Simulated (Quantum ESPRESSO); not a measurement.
# ZrB (Cmmm) in Quantum ESPRESSO: convergence with k mesh

Aim: find how far k mesh must go before the results for ZrB settle, at r2SCAN. This setting moves, with any that are tied to it; all else stays.

Everything below comes from runs of Quantum ESPRESSO 7.5. Logs are shortened: lines on timing, memory, paths and dates and some standing lists are left out, and cuts for length are marked.

## Step 1: Starting point

The structure is orthorhombic, space group Cmmm (No. 65). The conventional cell has a = 3.923 Å, b = 3.971 Å, c = 4.014 Å, α = 90.00°, β = 90.00°, γ = 90.00°. Zr (site symmetry mmm) has 4 B at 1.96 to 1.99 Å as nearest neighbours. B (site symmetry mmm) is surrounded by 4 Zr at 1.96 to 1.99 Å.

The cell was built by a generator and needn't be a form met in nature.

## Step 2: With k mesh 1 × 1 × 1

Contents of pw.in:

```
&CONTROL
  calculation = 'scf'
  prefix = 'pwscf'
  outdir = './tmp'
  pseudo_dir = './pseudo'
  tprnfor = .true.
  tstress = .true.
  disk_io = 'nowf'
/
&SYSTEM
  ibrav = 0
  nat = 2
  ntyp = 2
  ecutwfc = 70
  nbnd = 13
  input_dft = 'r2scan'
  occupations = 'smearing'
  smearing = 'mp'
  degauss = 0.00734986
  nosym = .true.
/
&ELECTRONS
  conv_thr = 1d-08
  electron_maxstep = 120
  mixing_beta = 0.5
/
ATOMIC_SPECIES
Zr    91.2240 Zr_ONCV_PBE-1.2.upf
B     10.8100 B_ONCV_PBE-1.2.upf
CELL_PARAMETERS angstrom
   1.9614334600   -1.9857162700    0.0000000000
   1.9614334600    1.9857162700    0.0000000000
   0.0000000000    0.0000000000    4.0139456300
ATOMIC_POSITIONS crystal
Zr     0.0000000000    0.0000000000    0.5000000000
B      0.5000000000    0.5000000000    0.5000000000
K_POINTS automatic
1 1 1 0 0 0
```

Potentials or basis: SG15 PBE 1.2.

Command:

```bash
> OMP_NUM_THREADS=1 pw.x -in pw.in > pw.out
```

Run time: 2.2 s. Hardware: 1 thread of Arm Neoverse V2, shared host; peak memory 0.05 GiB.

Results:

* Free energy: -1360.5315 eV
* Pressure: 71.1 GPa
* Band gap on the k mesh: none (metal or under the smearing width)

## Step 3: With k mesh 2 × 2 × 2

pw.in: that of step 2 with these lines changed.

```diff
@@ -37,2 +37,2 @@
 K_POINTS automatic
-1 1 1 0 0 0
+2 2 2 0 0 0
```

Potentials or basis: SG15 PBE 1.2.

Command:

```bash
> OMP_NUM_THREADS=1 pw.x -in pw.in > pw.out
```

Run time: 8.8 s. Hardware: 1 thread of Arm Neoverse V2, shared host; peak memory 0.05 GiB.

Results:

- Free energy: -1364.0417 eV
- Pressure: 61.3 GPa
- Band gap on the k mesh: none (metal or under the smearing width)

## Step 4: With k mesh 4 × 4 × 3

pw.in: that of step 3 with these lines changed.

```diff
@@ -37,2 +37,2 @@
 K_POINTS automatic
-2 2 2 0 0 0
+4 4 3 0 0 0
```

Command:

```bash
> OMP_NUM_THREADS=1 pw.x -in pw.in > pw.out
```

Run time: 28 s. Hardware: 1 thread of Arm Neoverse V2, shared host; peak memory 0.06 GiB.

Results:

```yaml
Free_energy: -1362.7815 eV
Pressure: 77.3 GPa
Band_gap_on_the_k_mesh: none (metal or under the smearing width)
```

## Step 5: With k mesh 5 × 5 × 4

pw.in: that of step 4 with these lines changed.

```diff
@@ -37,2 +37,2 @@
 K_POINTS automatic
-4 4 3 0 0 0
+5 5 4 0 0 0
```

Command:

```bash
> OMP_NUM_THREADS=1 pw.x -in pw.in > pw.out
```

Run time: 51 s. Hardware: 1 thread of Arm Neoverse V2, shared host; peak memory 0.07 GiB.

What came out:

```
Free energy            : -1362.7689 eV
Pressure               : 70.3 GPa
Band gap on the k mesh : none (metal or under the smearing width)
```

## Step 6: With k mesh 6 × 6 × 4

pw.in: that of step 5 with these lines changed.

```diff
@@ -37,2 +37,2 @@
 K_POINTS automatic
-5 5 4 0 0 0
+6 6 4 0 0 0
```

Potentials or basis: SG15 PBE 1.2.

Command:

```bash
> OMP_NUM_THREADS=1 pw.x -in pw.in > pw.out
```

It took 78 s on 1 thread of Arm Neoverse V2, shared host; peak memory 0.08 GiB.

It converged, with:

```
Free energy            : -1362.6858 eV
Pressure               : 78.3 GPa
Band gap on the k mesh : none (metal or under the smearing width)
```

## Step 7: With k mesh 7 × 7 × 5

pw.in: that of step 6 with these lines changed.

```diff
@@ -37,2 +37,2 @@
 K_POINTS automatic
-6 6 4 0 0 0
+7 7 5 0 0 0
```

Command:

```bash
> OMP_NUM_THREADS=1 pw.x -in pw.in > pw.out
```

It took 2.3 min on 1 thread of Arm Neoverse V2, shared host; peak memory 0.1 GiB.

It converged, with:

```yaml
Free_energy: -1362.7620 eV
Pressure: 78.0 GPa
Band_gap_on_the_k_mesh: none (metal or under the smearing width)
```

## Step 8: With k mesh 8 × 8 × 6

pw.in: that of step 7 with these lines changed.

```diff
@@ -37,2 +37,2 @@
 K_POINTS automatic
-7 7 5 0 0 0
+8 8 6 0 0 0
```

Command:

```bash
> OMP_NUM_THREADS=1 pw.x -in pw.in > pw.out
```

Wall time 3.7 min (1 thread of Arm Neoverse V2, shared host); peak memory 0.13 GiB.

Results (log left out):

- Free energy: -1362.7636 eV
- Pressure: 76.8 GPa
- Band gap on the k mesh: none (metal or under the smearing width)

## Step 9: With k mesh 10 × 10 × 7

pw.in: that of step 8 with these lines changed.

```diff
@@ -37,2 +37,2 @@
 K_POINTS automatic
-8 8 6 0 0 0
+10 10 7 0 0 0
```

Potentials or basis: SG15 PBE 1.2.

Command:

```bash
> OMP_NUM_THREADS=1 pw.x -in pw.in > pw.out
```

Run time: 6.7 min. Hardware: 1 thread of Arm Neoverse V2, shared host; peak memory 0.19 GiB.

It converged, with:

| Item | Value |
| --- | --- |
| Free energy | -1362.7610 eV |
| Pressure | 77.2 GPa |
| Band gap on the k mesh | none (metal or under the smearing width) |

## Step 10: With k mesh 11 × 11 × 8

pw.in: that of step 9 with these lines changed.

```diff
@@ -37,2 +37,2 @@
 K_POINTS automatic
-10 10 7 0 0 0
+11 11 8 0 0 0
```

Potentials or basis: SG15 PBE 1.2.

Command:

```bash
> OMP_NUM_THREADS=1 pw.x -in pw.in > pw.out
```

pw.out:

```text
This program is part of the open-source Quantum ESPRESSO suite
     for quantum simulation of materials; please cite
         "P. Giannozzi et al., J. Phys.:Condens. Matter 21 395502 (2009);
         "P. Giannozzi et al., J. Phys.:Condens. Matter 29 465901 (2017);
         "P. Giannozzi et al., J. Chem. Phys. 152 154105 (2020);
     in publications or presentations arising from this work. More details at

     IMPORTANT: XC functional enforced from input :
     Exchange-correlation= R2SCAN
                           (   0   0   0   0   0 497 498)
     Any further DFT definition will be discarded
     Please, verify this is what you really want

     G-vector sticks info
     --------------------
     sticks:   dense  smooth     PW     G-vecs:    dense   smooth      PW
     Sum         617     617    185                16693    16693    2799

     Using Slab Decomposition

     bravais-lattice index     =            0
     lattice parameter (alat)  =       5.2744  a.u.
     unit-cell volume          =     211.0031 (a.u.)^3
     number of atoms/cell      =            2
     number of atomic types    =            2
     number of electrons       =        15.00
     number of Kohn-Sham states=           13
     kinetic-energy cutoff     =      70.0000  Ry
     charge density cutoff     =     280.0000  Ry
     scf convergence threshold =      1.0E-08
     mixing beta               =       0.5000
     number of iterations used =            8  plain     mixing
     Exchange-correlation= R2SCAN
                           (   0   0   0   0   0 497 498)

     celldm(1)=   5.274432  celldm(2)=   0.000000  celldm(3)=   0.000000
     celldm(4)=   0.000000  celldm(5)=   0.000000  celldm(6)=   0.000000

     crystal axes: (cart. coord. in units of alat)
               a(1) = (   0.702743  -0.711443   0.000000 )
               a(2) = (   0.702743   0.711443   0.000000 )
               a(3) = (   0.000000   0.000000   1.438118 )

     reciprocal axes: (cart. coord. in units 2 pi/alat)
               b(1) = (  0.711497 -0.702797  0.000000 )
               b(2) = (  0.711497  0.702797 -0.000000 )
               b(3) = ( -0.000000  0.000000  0.695353 )

     PseudoPot. # 1 for Zr read from file:
     Zr_ONCV_PBE-1.2.upf
     Pseudo is Norm-conserving, Zval = 12.0
     Generated using ONCVPSP code by D. R. Hamann
     Using radial grid of  602 points,  6 beta functions with:
                l(1) =   0
                l(2) =   0
                l(3) =   1
                l(4) =   1
                l(5) =   2
                l(6) =   2

     PseudoPot. # 2 for B  read from file:
     B_ONCV_PBE-1.2.upf
     Pseudo is Norm-conserving, Zval =  3.0
     Generated using ONCVPSP code by D. R. Hamann
     Using radial grid of  602 points,  4 beta functions with:
                l(1) =   0
                l(2) =   0
                l(3) =   1
                l(4) =   1

     atomic species   valence    mass     pseudopotential
     Zr               12.00    91.22400     Zr( 1.00)
     B                 3.00    10.81000     B ( 1.00)

     No symmetry found

   Cartesian axes

     site n.     atom                  positions (alat units)
         1        Zr     tau(   1) = (   0.0000000   0.0000000   0.7190592  )
         2        B      tau(   2) = (   0.7027434   0.0000000   0.7190592  )

     number of k points=   485  Methfessel-Paxton smearing, width (Ry)=  0.0073

     Number of k-points >= 100: set verbosity='high' to print them.

     Dense  grid:    16693 G-vectors     FFT dimensions: (  30,  30,  45)

     WARNING: libxc functional with ID  497 depends
      on external parameters: check the user_guide of
      QE if you need to modify them or to check their
      default values.

     WARNING: libxc functional with ID  498 depends
      on external parameters: check the user_guide of
      QE if you need to modify them or to check their
      default values.

     Initial potential from superposition of free atoms

     starting charge      14.8302, renormalised to      15.0000
     Starting wfcs are random

     Self-consistent Calculation

     iteration #  1     ecut=    70.00 Ry     beta= 0.50
     Davidson diagonalization with overlap
     ethr =  1.00E-02,  avg # of iterations =  9.2

     total energy              =    -100.00764206 Ry
     estimated scf accuracy    <       3.39172899 Ry

     iteration #  2     ecut=    70.00 Ry     beta= 0.50
     Davidson diagonalization with overlap
     ethr =  1.00E-02,  avg # of iterations =  1.0

     total energy              =    -100.15110895 Ry
     estimated scf accuracy    <       0.52992576 Ry

     iteration #  3     ecut=    70.00 Ry     beta= 0.50
     Davidson diagonalization with overlap
     ethr =  3.53E-03,  avg # of iterations =  1.0

     total energy              =    -100.15988620 Ry
     estimated scf accuracy    <       0.05304307 Ry

     iteration #  4     ecut=    70.00 Ry     beta= 0.50
     Davidson diagonalization with overlap
     ethr =  3.54E-04,  avg # of iterations =  1.8

     total energy              =    -100.16104841 Ry
     estimated scf accuracy    <       0.00035853 Ry

     iteration #  5     ecut=    70.00 Ry     beta= 0.50
     Davidson diagonalization with overlap
     ethr =  2.39E-06,  avg # of iterations =  6.5

     total energy              =    -100.16135701 Ry
     estimated scf accuracy    <       0.00014025 Ry

     iteration #  6     ecut=    70.00 Ry     beta= 0.50
     Davidson diagonalization with overlap
     ethr =  9.35E-07,  avg # of iterations =  1.0

     total energy              =    -100.16135987 Ry
     estimated scf accuracy    <       0.00003415 Ry

     iteration #  7     ecut=    70.00 Ry     beta= 0.50
     Davidson diagonalization with overlap
     ethr =  2.28E-07,  avg # of iterations =  1.0

     total energy              =    -100.16136113 Ry
     estimated scf accuracy    <       0.00000119 Ry

     iteration #  8     ecut=    70.00 Ry     beta= 0.50
     Davidson diagonalization with overlap
     ethr =  7.92E-09,  avg # of iterations =  2.0

     total energy              =    -100.16136133 Ry
     estimated scf accuracy    <       0.00000048 Ry

     iteration #  9     ecut=    70.00 Ry     beta= 0.50
     Davidson diagonalization with overlap
     ethr =  3.21E-09,  avg # of iterations =  1.3

     End of self-consistent calculation

     Number of k-points >= 100: set verbosity='high' to print the bands.

     the Fermi energy is    11.7206 ev

!    total energy              =    -100.16136137 Ry
     estimated scf accuracy    <          8.6E-09 Ry
     smearing contrib. (-TS)   =       0.00001775 Ry
     internal energy E=F+TS    =    -100.16137912 Ry

     The total energy is F=E-TS. E is the sum of the following terms:
     one-electron contribution =     -41.06572923 Ry
     hartree contribution      =      26.35249165 Ry
     xc contribution           =     -14.51660353 Ry
     ewald contribution        =     -70.93153801 Ry

     convergence has been achieved in   9 iterations

     Forces acting on atoms (cartesian axes, Ry/au):

     atom    1 type  1   force =     0.00000010   -0.00000015   -0.00000004
     atom    2 type  2   force =    -0.00000010    0.00000015    0.00000004

     Total force =     0.000000     Total SCF correction =     0.000004
     SCF correction compared to forces is large: reduce conv_thr to get better values

     Computing stress (Cartesian axis) and pressure

          total   stress  (Ry/bohr**3)                   (kbar)     P=      749.99
   0.00780587   0.00000000  -0.00000000         1148.28        0.00       -0.00
   0.00000000   0.00742566  -0.00000000            0.00     1092.35       -0.00
  -0.00000000  -0.00000000   0.00006356           -0.00       -0.00        9.35

=------------------------------------------------------------------------------=
   JOB DONE.
=------------------------------------------------------------------------------=
```

It took 7.7 min on 1 thread of Arm Neoverse V2, shared host; peak memory 0.24 GiB.

What came out:

* Free energy: -1362.7647 eV
* Pressure: 75.0 GPa
* Band gap on the k mesh: none (metal or under the smearing width)

## Step 11: Result

```tsv
k mesh	energy less the tightest run, at zero smearing (meV/atom)	pressure (GPa)	SCF cycles	CPU time (s)	peak memory (GiB)
1 × 1 × 1	1123.55	71.05	19	2.2	0.05
2 × 2 × 2	-637.75	61.26	11	8.8	0.05
4 × 4 × 3	-7.70	77.29	11	28	0.06
5 × 5 × 4	-1.79	70.30	10	51	0.07
6 × 6 × 4	39.68	78.29	10	78	0.08
7 × 7 × 5	1.39	78.00	11	140	0.1
8 × 8 × 6	0.51	76.79	11	220	0.13
10 × 10 × 7	1.88	77.17	11	400	0.19
11 × 11 × 8	0.00	75.00	9	460	0.24
```

Not settled before the last step: the energy (to 1 meV/atom), the pressure (to 0.1 GPa). Meshes of other sizes hit other points, so gaps and Fermi surfaces needn't settle smoothly. The tightest run that finished is the yardstick and may itself not be fully converged.

Caveats: the potentials were made for another functional, which shifts forces and pressure; the pressure on the cell as given is tens of GPa.
